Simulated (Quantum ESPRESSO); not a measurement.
## CuF3: zone-centre phonons under several settings

```
CELL_PARAMETERS angstrom
3.76477 0.00000 0.00000
0.00000 3.76477 0.00000
0.00000 0.00000 3.76477
ATOMIC_POSITIONS crystal
Cu 0.00000 0.00000 0.00000
F 0.50000 0.00000 0.00000
F 0.00000 0.00000 0.50000
F 0.00000 0.50000 0.00000
```

The cell comes from a database or a generator and needn't be the stable form of this composition.

All runs used Quantum ESPRESSO 7.5; k mesh 4 × 4 × 4, shifted; given cell, atoms relaxed; no spin polarisation; occupations fermi-dirac, width 0.05 eV.

```tsv
level	potentials	cutoff (eV)	pressure (GPa)	lowest optical mode without the field (cm⁻¹)	highest optical mode without the field (cm⁻¹)
PBE	SSSP 1.3 efficiency PBE	748	1.7	145	565
PBE	GBRV 1.5 PBE	762	1.8	150	567
PBE	SG15 PBE 1.2	1197	?	?	?
PBE	unnamed-code NC SR PBE	1320	1.6	140	560
```

Problem. What stands in the row left open?

Solution. Pressure 1.6 GPa; lowest optical mode without the field 146 cm⁻¹; highest optical mode without the field 557 cm⁻¹.

Caveats: all runs use coarse meshes; the mesh is thin for the phonons of a metal; the run has no spin polarisation.

For the row left open. Caveat: the k mesh is coarse (spacing up to 0.42 Å⁻¹), so the values aren't converged; the mesh is thin for the phonons of a metal; the run has no spin polarisation.

The runs don't all hold the same shells in valence.

Run times: 4 timed runs behind this (PBE phonon) took 4 to 6.3 min of wall time each, on one thread of Arm Neoverse V2. The hosts were shared with other jobs, which can slow a run.
